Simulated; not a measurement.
# Mg3H8: a trial structure relaxed

The task: take a trial cell of Mg3H8 to zero force and stress.

Computed with an electronic-structure code (DFT PBE, scalar-relativistic, plane waves, PAW, unless a step's input says otherwise).

## Step 1: The starting structure

It takes space group P-6m2 (No. 187, hexagonal). The conventional cell has a = 4.806 Å, b = 4.806 Å, c = 5.775 Å, α = 90.00°, β = 90.00°, γ = 120.00°. Mg (site symmetry 3m) is surrounded by 5 H at 1.41 to 1.74 Å. Around Mg (site symmetry -6m2) lie 9 H at 2.51 to 2.77 Å. H (site symmetry mm2) has 1 H at 1.01 Å as nearest neighbours. H (site symmetry -6m2) has 3 H at 1.01 Å and 2 Mg at 1.41 Å as nearest neighbours. Around H (site symmetry mm2) lie 2 H at 1.17 Å. Around H (site symmetry -6m2) lie 2 Mg at 1.48 Å.

As a file:

```cif
data_structure
_symmetry_space_group_name_H-M 'P-6m2'
_symmetry_Int_Tables_number 187
_cell_length_a 4.8060
_cell_length_b 4.8060
_cell_length_c 5.7754
_cell_angle_alpha 90.000
_cell_angle_beta 90.000
_cell_angle_gamma 120.000
_cell_volume 115.53
loop_
_atom_site_label
_atom_site_type_symbol
_atom_site_symmetry_multiplicity
_atom_site_Wyckoff_symbol
_atom_site_fract_x
_atom_site_fract_y
_atom_site_fract_z
_atom_site_occupancy
Mg1 Mg 2 g 0.00000 0.00000 0.74450 1
Mg2 Mg 1 c 0.33333 0.66667 0.00000 1
H1 H 3 k 0.12142 0.87858 0.50000 1
H2 H 1 b 0.00000 0.00000 0.50000 1
H3 H 3 j 0.74792 0.25208 0.00000 1
H4 H 1 a 0.00000 0.00000 0.00000 1
```

The cell is invented: random cell by space group and Wyckoff sites (P-6m2, No. 187). Lengths come from tabulated atomic sizes and are only a guess.

## Step 2: Probe: one point on a coarse mesh

Contents of input.yaml:

```yaml
crystal:
  lattice:
    - [4.80602844, 0.0, 0.0]
    - [-2.40301422, 4.16214272, 0.0]
    - [0.0, 0.0, 5.77535588]
  atoms:
    - { symbol: Mg, position: [0.33333333, 0.66666667, 0.74450327] }
    - { symbol: Mg, position: [0.33333333, 0.66666667, 0.25549673] }
    - { symbol: Mg, position: [0.66666667, 0.33333333, 0.0] }
    - { symbol: H, position: [0.45474908, 0.54525092, 0.5] }
    - { symbol: H, position: [0.45474908, 0.90949815, 0.5] }
    - { symbol: H, position: [0.09050185, 0.54525092, 0.5] }
    - { symbol: H, position: [0.33333333, 0.66666667, 0.5] }
    - { symbol: H, position: [0.08125192, 0.91874808, 0.0] }
    - { symbol: H, position: [0.08125192, 0.16250384, 0.0] }
    - { symbol: H, position: [0.83749616, 0.91874808, 0.0] }
    - { symbol: H, position: [0.33333333, 0.66666667, 0.0] }
basis:
  ecutwfc: 420
kpoints:
  mp_grid: { grid: [6, 6, 4] }
hamiltonian:
  xc: pbe
scf:
  occupations: { method: gaussian, width: 0.1 }
  lower_state_search: "off"
output:
  forces: true
  stress: true
  eigenvalues: true
```

The run is started by

```bash
dft run input.yaml --threads 1 --pin off --max-ram 2560MiB --backend cpu --events-out ev --progress --plain --runs-dir out
```

The log of the run (excerpt; [...] marks lines left out):

```text
[...]
SCF converged after 10 iterations
Free energy (F): -5887.249918 eV
[...]
E sigma→0 (E₀):  -5887.237976 eV
Entropy (-TS):   -0.023884 eV (-2.171 meV/atom)
Fermi energy:    3.055307 eV
[...]
--- Forces (eV/Å), atoms counted from 1 ---
  atom   1  Mg     0.00000000    -0.00000000     2.30128707
  atom   2  Mg     0.00000000    -0.00000000    -2.30128707
  atom   3  Mg     0.00000000    -0.00000000     0.00000000
  atom   4  H      2.60375727    -1.50327996     0.00000000
  atom   5  H      0.00000000     3.00655992     0.00000000
  atom   6  H     -2.60375727    -1.50327996     0.00000000
  atom   7  H     -0.00000000     0.00000000     0.00000000
  atom   8  H      0.51989071    -0.30015904     0.00000000
[...]
--- Stress (GPa, compression-positive) ---
        6.739146       0.000000       0.000000
        0.000000       6.739146       0.000000
        0.000000       0.000000      34.844058
  P = ⅓ Tr σ = 16.1075 GPa (161.075 kbar)
--- Band table (eV; the first three rows and the last of 21) ---
[...]
```

It took 7.5 s on 1 thread of Arm Neoverse V1, shared host; peak memory 0.32 GiB.

Read-out: pressure 16.1 GPa, largest force 3.01 eV/Å, gap on this mesh none (metal). A cheap, loose relaxation comes first.

[end of part 1 of 4]
